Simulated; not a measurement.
# Os2C: one candidate structure

Where does Os2C go from the start given, 2H molybdenite type (P6_3/mmc, No. 194)?

Computed with an electronic-structure code (DFT PBE, scalar-relativistic, plane waves, PAW, unless a step's input says otherwise).

## (1) The starting structure

Symmetry: P6_3/mmc, No. 194, hexagonal system. The conventional cell has a = 2.672 Å, b = 2.672 Å, c = 10.392 Å, α = 90.00°, β = 90.00°, γ = 120.00°. Os (site symmetry 3m) is surrounded by 3 C at 2.00 Å. C (site symmetry -6m2) is surrounded by 6 Os at 2.00 Å.

Coordinates:

```cif
data_structure
_symmetry_space_group_name_H-M 'P6_3/mmc'
_symmetry_Int_Tables_number 194
_cell_length_a 2.6718
_cell_length_b 2.6718
_cell_length_c 10.3921
_cell_angle_alpha 90.000
_cell_angle_beta 90.000
_cell_angle_gamma 120.000
_cell_volume 64.24
loop_
_atom_site_label
_atom_site_type_symbol
_atom_site_symmetry_multiplicity
_atom_site_Wyckoff_symbol
_atom_site_fract_x
_atom_site_fract_y
_atom_site_fract_z
_atom_site_occupancy
Os1 Os 4 f 0.33333 0.66667 0.62750 1
C1 C 2 c 0.33333 0.66667 0.25000 1
```

This is candidate A: 2H molybdenite type (P6_3/mmc, No. 194).

## (2) A first look at the start (candidate A)

File input.yaml:

```yaml
crystal:
  lattice:
    - [2.6717618274, 0.0, 0.0]
    - [-1.3358809137, 2.3138136154, 0.0]
    - [0.0, 0.0, 10.3920579005]
  atoms:
    - { symbol: Os, position: [0.3333333333, 0.6666666667, 0.6275] }
    - { symbol: Os, position: [0.6666666667, 0.3333333333, 0.1275] }
    - { symbol: Os, position: [0.3333333333, 0.6666666667, 0.8725] }
    - { symbol: Os, position: [0.6666666667, 0.3333333333, 0.3725] }
    - { symbol: C, position: [0.3333333333, 0.6666666667, 0.25] }
    - { symbol: C, position: [0.6666666667, 0.3333333333, 0.75] }
basis:
  ecutwfc: 420
kpoints:
  mp_grid: { grid: [6, 6, 2] }
hamiltonian:
  xc: pbe
scf:
  occupations: { method: gaussian, width: 0.1 }
  lower_state_search: "off"
output:
  forces: true
  stress: true
  eigenvalues: true
```

The run is started by

```console
> dft run input.yaml --threads 1 --pin off --max-ram 2560MiB --backend cpu --events-out ev --progress --plain --runs-dir out
```

The log of the run (excerpt; [...] marks lines left out):

```text
[...]
SCF converged after 7 iterations
Free energy (F): -46033.347567 eV
[...]
E sigma→0 (E₀):  -46033.322721 eV
Entropy (-TS):   -0.049692 eV (-8.282 meV/atom)
Fermi energy:    25.628829 eV
[...]
--- Forces (eV/Å), atoms counted from 1 ---
  atom   1  Os     0.00000000    -0.00000000    -7.59192146
  atom   2  Os     0.00000000    -0.00000000    -7.59192146
  atom   3  Os     0.00000000     0.00000000     7.59192146
  atom   4  Os    -0.00000000     0.00000000     7.59192146
  atom   5  C     -0.00000000     0.00000000     0.00000000
  atom   6  C     -0.00000000    -0.00000000    -0.00000000
[...]
--- Stress (GPa, compression-positive) ---
       68.272814       0.000000      -0.000000
        0.000000      68.272814       0.000000
       -0.000000       0.000000      60.402437
  P = ⅓ Tr σ = 65.6494 GPa (656.494 kbar)
--- Band table (eV; the first three rows and the last of 14) ---
[...]
```

Run time: 2 s. Hardware: 1 thread of Arm Neoverse V1, shared host; peak memory 0.32 GiB.

The probe gives pressure 65.6 GPa, largest force 7.59 eV/Å, gap on this mesh none (metal). Stress or forces are large, so a loose relaxation on a coarse mesh comes first.

## (3) A loose first relaxation (candidate A)

input.yaml, as its differences from that of step 2:

```diff
@@ -25 +25,6 @@
   eigenvalues: true
+relax:
+  adjacent_minimum: "off"
+  f_tol: 0.04
+  max_steps: 70
+  cell: { stress_tol: 0.4 }
```

The run is started by

```console
> dft run input.yaml --threads 1 --pin off --max-ram 2560MiB --backend cpu --events-out ev --progress --plain --runs-dir out
```

The log of the run:

```text
Warning: RAYON_NUM_THREADS=1 ignored (pool sized by the plan → 1); use --threads N
Engine: dft, aarch64-unknown-linux-gnu
Pseudopotentials: kind: paw
Pseudopotential: Os, paw, valence charge 16, recommended cutoff 420 eV (normal), Os.paw
Pseudopotential: C, paw, valence charge 4, recommended cutoff 420 eV (normal), C.paw
Functional definition: PBE
  parameter kappa = 0.804
  parameter beta = 0.06672455060314922
  exchange = pbe_x(kappa = kappa, mu = beta*pi^2/3)
  correlation = pbe_c(beta = beta)
Crystal: 6 atoms, lattice volume = 64.243 Å³
Basis set: ecut = 420 eV, 1265 PW (Γ), exchange–correlation on 36×36×144 points (8 copies of the dense FFT grid, shifted against one another)
Bands: 44, of which v1, the nominal top of the filled ones, is band 36 counted from 1 (35 counted from 0)
Symmetry: 24 space group operations
Space group: P63/mmc (ITA 194), of the structure as read, at distance tolerance 4.0e-5 Å
k-points: 14 of 72
Non-local potential: Os, projectors of the file, l = 0: 3, l = 1: 2, l = 2: 2, l = 3: 1
Non-local potential: C, projectors of the file, l = 0: 2, l = 1: 2, l = 2: 1
PAW form: soft (Blöchl's): semilocal exchange-correlation on the pseudo side does not see the compensation charge
PAW one-centre angular grid: Os, 590 points (default); XC on 64 Gauss nodes
PAW one-centre angular grid: C, 110 points (default); XC on 64 Gauss nodes
Initial density: superposition of atomic densities (neutral atoms: chi_scale 0, normalization atom), corrected by the library's trained network
Initial wavefunctions: pseudopotential atomic-orbital guess
Functional: x = pbe(κ = 0.804, μ = 0.2195149727645171), c = pbe(β = 0.06672455060314922)
SCF iter   1: F=—  HF=-46033.356077 eV  |F-HF|=—  |Δ(HF+E_count)|=         —  Δρ=1.21e-2  dr2=5.26e-2  ethr=1.77e-3  ⟨swp⟩=5.9  Hψ=2256  notcnv=0
preconditioner: auto → Kerker (q_TF=auto, 2.781 Å⁻¹)  [metal: Δε(μ)=0.050 eV  Ē_g=8.692 eV  σ=0.100 eV  W_gap=0.26  n_scr=14 (ndim 8)  ℏωp=29.3 eV  f_vac=0.000  D(μ)=9.68/eV (n_scr^D=148)]
SCF iter   2: F=—  HF=-46033.349661 eV  |F-HF|=—  |Δ(HF+E_count)|=   6.42e-3  Δρ=6.57e-3  dr2=1.61e-2  ethr=7.31e-5  ⟨swp⟩=1.4  Hψ=752  notcnv=0
SCF iter   3: F=—  HF=-46033.347693 eV  |F-HF|=—  |Δ(HF+E_count)|=   1.97e-3  Δρ=9.82e-4  dr2=5.69e-4  ethr=2.24e-5  ⟨swp⟩=2.0  Hψ=857  notcnv=0
SCF iter   4: F=—  HF=-46033.347628 eV  |F-HF|=—  |Δ(HF+E_count)|=   6.55e-5  Δρ=2.15e-4  dr2=4.94e-5  ethr=7.91e-7  ⟨swp⟩=2.2  Hψ=793  notcnv=0
SCF iter   5: F=—  HF=-46033.347568 eV  |F-HF|=—  |Δ(HF+E_count)|=   5.94e-5  Δρ=5.15e-5  dr2=3.82e-6  ethr=6.87e-8  ⟨swp⟩=2.1  Hψ=788  notcnv=0
SCF iter   6: F=—  HF=-46033.347567 eV  |F-HF|=—  |Δ(HF+E_count)|=   7.20e-7  Δρ=1.28e-5  dr2=1.62e-7  ethr=5.30e-9  ⟨swp⟩=2.0  Hψ=829  notcnv=0
SCF iter   7: F=-46033.347567 eV  HF=-46033.347567 eV  |F-HF|=1.85e-9  |Δ(HF+E_count)|=   1.84e-8  Δρ=1.97e-6  dr2=3.07e-9  ethr=1.39e-10  ⟨swp⟩=7.4  Hψ=2219  notcnv=0
SCF 1 converged in 7 iterations: F = -46033.347567 eV  dr2 = 3.07e-9
relax step   1: F+E_penalty+E_count = -46033.34756737 eV  Δ(F+E_penalty+E_count) = +0.000e0 eV  max|allowed force component| = 7.592e0 eV/Å  Δτ_max = 0.0000 Å  P = +65.649 GPa  Ω = 64.243 Å³  (7 SCF iters, dr2 threshold 1.00e-7 eV, accepted)
Crystal: 6 atoms, lattice volume = 66.483 Å³
Basis set: ecut = 420 eV, 1317 PW (Γ), exchange–correlation on 36×36×144 points (8 copies of the dense FFT grid, shifted against one another)
Initial density: handed on by an earlier stage of this run
Initial wavefunctions: those handed on with the density
iter 1 solved again at ethr=2.67e-3 eV; its pass at ethr=3.10e-3 eV (dr2=1.92e0 eV) is discarded
SCF iter   1: F=—  HF=-46037.130660 eV  |F-HF|=—  |Δ(HF+E_count)|=         —  Δρ=4.02e-2  dr2=1.93e0  ethr=2.67e-3  ⟨swp⟩=1.0  Hψ=3006  notcnv=0
preconditioner: auto → Kerker (q_TF=auto, 2.765 Å⁻¹)  [metal: Δε(μ)=0.044 eV  Ē_g=7.861 eV  σ=0.100 eV  W_gap=0.24  n_scr=26 (ndim 8)  ℏωp=28.8 eV  f_vac=0.000  D(μ)=3.41/eV (n_scr^D=38)]
SCF iter   2: F=—  HF=-46036.935540 eV  |F-HF|=—  |Δ(HF+E_count)|=   1.95e-1  Δρ=2.22e-2  dr2=6.96e-1  ethr=2.67e-3  ⟨swp⟩=2.0  Hψ=696  notcnv=0
SCF iter   3: F=—  HF=-46036.819061 eV  |F-HF|=—  |Δ(HF+E_count)|=   1.16e-1  Δρ=2.94e-3  dr2=1.34e-2  ethr=9.67e-4  ⟨swp⟩=2.0  Hψ=953  notcnv=0  defer=4
SCF iter   4: F=—  HF=-46036.816191 eV  |F-HF|=—  |Δ(HF+E_count)|=   2.87e-3  Δρ=7.33e-4  dr2=2.93e-4  ethr=1.86e-5  ⟨swp⟩=2.0  Hψ=923  notcnv=0  defer=4
SCF iter   5: F=—  HF=-46036.816123 eV  |F-HF|=—  |Δ(HF+E_count)|=   6.75e-5  Δρ=1.87e-4  dr2=2.64e-5  ethr=4.08e-7  ⟨swp⟩=2.0  Hψ=860  notcnv=0  defer=4
SCF iter   6: F=—  HF=-46036.816123 eV  |F-HF|=—  |Δ(HF+E_count)|=   1.26e-7  Δρ=3.93e-5  dr2=8.95e-7  ethr=3.67e-8  ⟨swp⟩=2.0  Hψ=866  notcnv=0  defer=4
SCF iter   7: F=-46036.816123 eV  HF=-46036.816123 eV  |F-HF|=3.43e-9  |Δ(HF+E_count)|=   2.10e-7  Δρ=7.81e-6  dr2=3.20e-8  ethr=8.33e-10  ⟨swp⟩=6.8  Hψ=2245  notcnv=0
SCF 2 converged in 7 iterations: F = -46036.816123 eV  dr2 = 3.20e-8
relax step   2: F+E_penalty+E_count = -46036.81612314 eV  Δ(F+E_penalty+E_count) = -3.469e0 eV  max|allowed force component| = 2.707e-1 eV/Å  Δτ_max = 0.1767 Å  P = +16.222 GPa  Ω = 66.483 Å³  energy of the carried Pulay correction = -3.625e-3 eV  (7 SCF iters, dr2 threshold 6.00e-7 eV, accepted)
Crystal: 6 atoms, lattice volume = 69.778 Å³
Basis set: ecut = 420 eV, 1377 PW (Γ), exchange–correlation on 36×36×144 points (8 copies of the dense FFT grid, shifted against one another)
iter 1 solved again at ethr=5.82e-5 eV; its pass at ethr=3.10e-3 eV (dr2=4.19e-2 eV) is discarded
SCF iter   1: F=—  HF=-46036.907812 eV  |F-HF|=—  |Δ(HF+E_count)|=         —  Δρ=8.11e-3  dr2=4.23e-2  ethr=5.82e-5  ⟨swp⟩=1.1  Hψ=2632  notcnv=0
preconditioner: auto → Kerker (q_TF=auto, 2.743 Å⁻¹)  [metal: Δε(μ)=0.022 eV  Ē_g=7.495 eV  σ=0.100 eV  W_gap=0.12  n_scr=26 (ndim 8)  ℏωp=28.1 eV  f_vac=0.000  D(μ)=4.70/eV (n_scr^D=52)]
SCF iter   2: F=—  HF=-46036.900223 eV  |F-HF|=—  |Δ(HF+E_count)|=   7.59e-3  Δρ=4.18e-3  dr2=1.14e-2  ethr=5.82e-5  ⟨swp⟩=1.4  Hψ=647  notcnv=0
SCF iter   3: F=—  HF=-46036.897231 eV  |F-HF|=—  |Δ(HF+E_count)|=   2.99e-3  Δρ=5.39e-4  dr2=3.66e-4  ethr=1.58e-5  ⟨swp⟩=2.0  Hψ=866  notcnv=0
SCF iter   4: F=—  HF=-46036.897144 eV  |F-HF|=—  |Δ(HF+E_count)|=   8.65e-5  Δρ=1.09e-4  dr2=1.63e-5  ethr=5.08e-7  ⟨swp⟩=2.0  Hψ=895  notcnv=0
iter 5 did not close the SCF: its close was put off for the readings that it lacked (scf_convergence_deferred on its scf_iter line)
SCF iter   5: F=-46036.897143 eV  HF=-46036.897143 eV  |F-HF|=1.47e-7  |Δ(HF+E_count)|=   1.02e-6  Δρ=3.05e-5  dr2=5.83e-7  ethr=2.27e-8  ⟨swp⟩=2.1  Hψ=822  notcnv=0
SCF iter   6: F=-46036.897143 eV  HF=-46036.897143 eV  |F-HF|=2.10e-9  |Δ(HF+E_count)|=   4.71e-9  Δρ=4.83e-6  dr2=1.52e-8  ethr=8.10e-10  ⟨swp⟩=2.0  Hψ=2078  notcnv=0
SCF 3 converged in 6 iterations: F = -46036.897143 eV  dr2 = 1.52e-8
relax step   3: F+E_penalty+E_count = -46036.89714322 eV  Δ(F+E_penalty+E_count) = -8.102e-2 eV  max|allowed force component| = 7.050e-1 eV/Å  Δτ_max = 0.0211 Å  P = -2.579 GPa  Ω = 69.778 Å³  energy of the carried Pulay correction = -8.737e-3 eV  (6 SCF iters, dr2 threshold 6.00e-7 eV, accepted)
[... 12 lines left out ...]
relax step   4: F+E_penalty+E_count = -46036.93248524 eV  Δ(F+E_penalty+E_count) = -3.534e-2 eV  max|allowed force component| = 9.066e-2 eV/Å  Δτ_max = 0.0191 Å  P = -0.071 GPa  Ω = 69.140 Å³  energy of the carried Pulay correction = -7.768e-3 eV  (6 SCF iters, dr2 threshold 6.00e-7 eV, accepted)
[... 12 lines left out ...]
relax step   5: F+E_penalty+E_count = -46036.93590255 eV  Δ(F+E_penalty+E_count) = -3.417e-3 eV  max|allowed force component| = 3.137e-2 eV/Å  Δτ_max = 0.0026 Å  P = +0.449 GPa  Ω = 68.983 Å³  energy of the carried Pulay correction = -7.527e-3 eV  (6 SCF iters, dr2 threshold 6.00e-7 eV, accepted)
[... 12 lines left out ...]
relax step   6: F+E_penalty+E_count = -46036.93660518 eV  Δ(F+E_penalty+E_count) = -7.026e-4 eV  max|allowed force component| = 3.564e-2 eV/Å  Δτ_max = 0.0014 Å  P = -0.045 GPa  Ω = 69.014 Å³  energy of the carried Pulay correction = -7.574e-3 eV  (6 SCF iters, dr2 threshold 6.00e-7 eV, accepted)
[... 13 lines left out ...]
relax step   7: F+E_penalty+E_count = -46036.93681404 eV  Δ(F+E_penalty+E_count) = -2.089e-4 eV  max|allowed force component| = 6.667e-4 eV/Å  Δτ_max = 0.0008 Å  P = -0.022 GPa  Ω = 69.028 Å³  energy of the carried Pulay correction = -7.596e-3 eV  (6 SCF iters, dr2 threshold 6.00e-7 eV, accepted)
Basis set: ecut = 420 eV, 1353 PW (Γ), exchange–correlation on 40×40×144 points (8 copies of the dense FFT grid, shifted against one another)
Initial wavefunctions: pseudopotential atomic-orbital guess (no wavefunctions were taken with the density)
iter 1 solved again at ethr=9.21e-8 eV; its pass at ethr=3.10e-3 eV (dr2=6.63e-5 eV) is discarded
SCF iter   1: F=—  HF=-46036.948147 eV  |F-HF|=—  |Δ(HF+E_count)|=         —  Δρ=9.34e-4  dr2=3.82e-5  ethr=9.21e-8  ⟨swp⟩=3.4  Hψ=3577  notcnv=0
preconditioner: auto → Kerker (q_TF=auto, 2.748 Å⁻¹)  [metal: Δε(μ)=0.051 eV  Ē_g=7.539 eV  σ=0.100 eV  W_gap=0.27  n_scr=26 (ndim 8)  ℏωp=28.3 eV  f_vac=0.000  D(μ)=3.52/eV (n_scr^D=38)]
SCF iter   2: F=—  HF=-46036.948657 eV  |F-HF|=—  |Δ(HF+E_count)|=   5.10e-4  Δρ=4.82e-4  dr2=9.29e-6  ethr=5.30e-8  ⟨swp⟩=2.0  Hψ=696  notcnv=0
SCF iter   3: F=—  HF=-46036.948842 eV  |F-HF|=—  |Δ(HF+E_count)|=   1.85e-4  Δρ=1.95e-5  dr2=5.26e-8  ethr=1.29e-8  ⟨swp⟩=2.0  Hψ=858  notcnv=0
SCF iter   4: F=—  HF=-46036.948845 eV  |F-HF|=—  |Δ(HF+E_count)|=   2.26e-6  Δρ=1.78e-6  dr2=1.21e-9  ethr=7.30e-11  ⟨swp⟩=2.0  Hψ=862  notcnv=0
iter 5 did not close the SCF: its close was put off for the readings that it lacked (scf_convergence_deferred on its scf_iter line)
SCF iter   5: F=-46036.948845 eV  HF=-46036.948845 eV  |F-HF|=3.64e-11  |Δ(HF+E_count)|=  8.15e-10  Δρ=2.02e-7  dr2=2.17e-11  ethr=1.68e-12  ⟨swp⟩=2.0  Hψ=871  notcnv=0
SCF iter   6: F=-46036.948845 eV  HF=-46036.948845 eV  |F-HF|=2.18e-11  |Δ(HF+E_count)|=  7.28e-12  Δρ=5.04e-8  dr2=2.47e-12  ethr=1.00e-12  ⟨swp⟩=1.4  Hψ=1309  notcnv=0
SCF 8 converged in 6 iterations: F = -46036.948845 eV  dr2 = 2.47e-12
relax step   8: F+E_penalty+E_count = -46036.94884457 eV  Δ(F+E_penalty+E_count) = -1.203e-2 eV  max|allowed force component| = 1.024e-4 eV/Å  Δτ_max = 0.0000 Å  P = +0.171 GPa  Ω = 69.028 Å³  stress off target by 2.72e-1 GPa  SCF on the basis re-selected at this cell (its energy is not comparable with the rows above)  (6 SCF iters)
basis re-selected at this cell: Δ(F+E_penalty+E_count) = -1.203e-2 eV, ΔP = +0.192 GPa vs the last step (what re-selecting the basis moved, of the pressure what is left beyond the Pulay correction that the steps carried, after the strain that the cell walked since its last selection, with what the two solves' SCF thresholds leave and, on support functions, any second-order correction that the steps lacked; it is no measure of the basis error at this ecutwfc). The dense FFT grid was sized anew with the basis: this SCF ran on 20×20×72 points, the steps before it on 18×18×72, so part of this shift can come from that change (see relax.cell in the input reference). This SCF's stress stands 2.72e-1 GPa from its target on what of the cell is left free (relax.cell.stress_tol is 4.00e-1 GPa) and its largest allowed force component is 1.02e-4 eV/Å (relax.f_tol is 4.00e-2 eV/Å): within both
SCF converged after 6 iterations
Free energy (F): -46036.948845 eV
Harris-Foulkes:  -46036.948845 eV  (|F-HF|=2.18e-11)
Internal energy: -46036.931207 eV  (E = F + TS)
E sigma→0 (E₀):  -46036.940026 eV
Entropy (-TS):   -0.017638 eV (-2.940 meV/atom)
Fermi energy:    23.793020 eV
--- Per-component energies (eV) ---
  E_band       = -317.693376
  E_kinetic    = 2427.372363
  E_local      = -3605.596192  (includes V_loc(G=0)·N_el)
  E_nonlocal   = 43.812268
  E_hartree    = 1461.524340
  E_xc         = -1163.091102
  E_vxc        = -1255.717405  (∫ρ·V_xc dr)
  E_paw        = -36245.046553  (= ΣΔE_a)
  E_vpaw       = -850.612880  (= ΣTr[D̂ρ^β])
  E_aug_tail   = -0.000235  (compensation charges beyond the density's cutoff)
  E_ewald      = -8955.906095
  E_smearing   = -0.017638  (= −TS)
  E_closure    = -0.000000  (closes the sum)
  Σ components = -46036.948845   (vs F -46036.948845, Δ=0.00e0)
--- Forces (eV/Å), atoms counted from 1 ---
  atom   1  Os    -0.00000000    -0.00000000    -0.00010238
  atom   2  Os    -0.00000000     0.00000000    -0.00010238
  atom   3  Os     0.00000000    -0.00000000     0.00010238
  atom   4  Os    -0.00000000     0.00000000     0.00010238
  atom   5  C      0.00000000    -0.00000000     0.00000000
  atom   6  C      0.00000000     0.00000000    -0.00000000
  max |Σ_I F_I| component: 1.30e-16 eV/Å
--- Stress (GPa, compression-positive) ---
        0.271739       0.000000       0.000000
        0.000000       0.271739      -0.000000
        0.000000      -0.000000      -0.030951
  P = ⅓ Tr σ = 0.1708 GPa (1.708 kbar)
--- Band table (eV; the first three rows and the last of 14) ---
  k-point 0: bands = ["-63.2864", "-63.2741", "-63.2446", "-63.2322", "-23.2080", "-22.9646", "-22.7675", "-22.5110", "-22.4412", "-22.4412", "-22.4192", "-22.4192", "-22.3683", "-22.3683", "-22.3460", "-22.3460", "8.5028", "9.0976", "13.3219", "14.5451", "16.8823", "17.3477", "18.6231", "18.6231", "19.2036", "19.2036", "19.4874", "20.3160", "20.3160", "20.4418", "20.6829", "20.6829", "20.6854", "20.6854", "22.5949", "22.5949", "22.7826", "22.7826", "23.0379", "24.1245", "24.4261", "24.4261", "27.0851", "27.0851"]
  k-point 1: bands = ["-63.2812", "-63.2812", "-63.2375", "-63.2375", "-23.1188", "-23.1188", "-22.6068", "-22.6068", "-22.4319", "-22.4319", "-22.4319", "-22.4319", "-22.3555", "-22.3555", "-22.3555", "-22.3555", "8.7737", "8.7737", "13.9314", "13.9314", "17.1216", "17.1216", "18.8514", "18.8514", "18.8514", "18.8514", "19.9311", "19.9311", "20.5007", "20.5007", "20.5007", "20.5007", "21.4050", "21.4050", "21.4050", "21.4050", "23.6139", "23.6139", "23.8801", "23.8801", "23.8801", "23.8801", "27.5275", "27.5275"]
  k-point 2: bands = ["-63.2746", "-63.2623", "-63.2377", "-63.2254", "-23.1645", "-22.9287", "-22.7982", "-22.6104", "-22.5551", "-22.5061", "-22.4816", "-22.4815", "-22.4606", "-22.4588", "-22.3955", "-22.3723", "9.0987", "9.5148", "14.2817", "15.3148", "16.6077", "17.3766", "18.1037", "18.6715", "18.9014", "18.9254", "19.1997", "19.3201", "20.1104", "20.2208", "20.2227", "20.8126", "20.8418", "21.0663", "21.3621", "22.5630", "22.6543", "23.3642", "23.6881", "24.4838", "25.0140", "26.8012", "26.9415", "27.4527"]
  k-point 13: bands = ["-63.2234", "-63.2234", "-63.2113", "-63.2113", "-22.9758", "-22.9758", "-22.8841", "-22.8841", "-22.8440", "-22.8440", "-22.6945", "-22.6945", "-22.6818", "-22.6818", "-22.5731", "-22.5731", "11.4290", "11.4290", "15.5639", "15.5639", "16.3765", "16.3765", "17.0850", "17.0850", "18.6026", "18.6026", "18.8032", "18.8032", "20.1763", "20.1763", "20.9401", "20.9401", "21.9602", "21.9602", "24.0780", "24.0780", "24.5332", "24.5332", "25.7681", "25.7681", "26.7951", "26.7951", "28.4528", "28.4528"]
--- Relaxed structure (7 steps of the walk, 7 accepted, 1 SCFs on fresh bases) ---
  F+E_penalty+E_count = -46036.94884457 eV   max|allowed force component| = 1.024e-4 eV/Å   (the final SCF, on the basis selected at the relaxed cell)
  cell:  # Å, volume = 69.0279 Å³
    - [2.8273239648392603, 1.8736385151008238e-35, 1.076003832957902e-33]
    - [-1.4136619824196301, 2.4485343782793407, 7.585096872183654e-19]
    - [4.8515163482630544e-33, 3.4067033468976563e-18, 9.97109411225979]
  atoms:
    - { symbol: Os, position: [0.33333333333333337, 0.6666666666666667, 0.6103840266656552] }
    - { symbol: Os, position: [0.6666666666666667, 0.33333333333333337, 0.11038402666565514] }
    - { symbol: Os, position: [0.33333333333333337, 0.6666666666666667, 0.8896159733343454] }
    - { symbol: Os, position: [0.6666666666666667, 0.33333333333333337, 0.38961597333434494] }
    - { symbol: C, position: [0.33333333333333337, 0.6666666666666667, 0.25000000000000006] }
    - { symbol: C, position: [0.6666666666666667, 0.33333333333333337, 0.7500000000000001] }
```

Wall time 18 s (1 thread of Arm Neoverse V1, shared host); peak memory 0.34 GiB.

Step by step:

```
step  E - E(step 1) (eV/cell)  largest force component (eV/Å)  pressure (GPa)  volume (Å³)
   1                   0.0000                          7.5919           65.65        64.24
   2                  -3.4686                          0.2707           16.22        66.48
   3                  -3.5496                          0.7050           -2.58        69.78
   4                  -3.5849                          0.0907           -0.07        69.14
   5                  -3.5883                          0.0314            0.45        68.98
   6                  -3.5890                          0.0356           -0.05        69.01
   7                  -3.5892                          0.0007           -0.02        69.03
   8                  -3.6013                          0.0001            0.17        69.03
```

Step 1 is the start. Step 8 repeats the geometry before it on a plane-wave basis chosen anew for that cell, so its energy need not be comparable with the rows above.

|  | before | after | change |
| --- | --- | --- | --- |
| a (Å) | 2.672 | 2.827 | +5.8 % |
| b (Å) | 2.672 | 2.827 | +5.8 % |
| c (Å) | 10.392 | 9.971 | -4.1 % |
| volume (Å³/atom) | 10.71 | 11.50 | +7.4 % |
| shortest distance (Å) | 2.000 | 2.145 | +7.3 % |
| space group (0.01 Å) | P6_3/mmc | P6_3/mmc | same |

Forces and stress were held to the start's 24 operations: a distortion of lower symmetry was not tested.

[end of part 1 of 3]
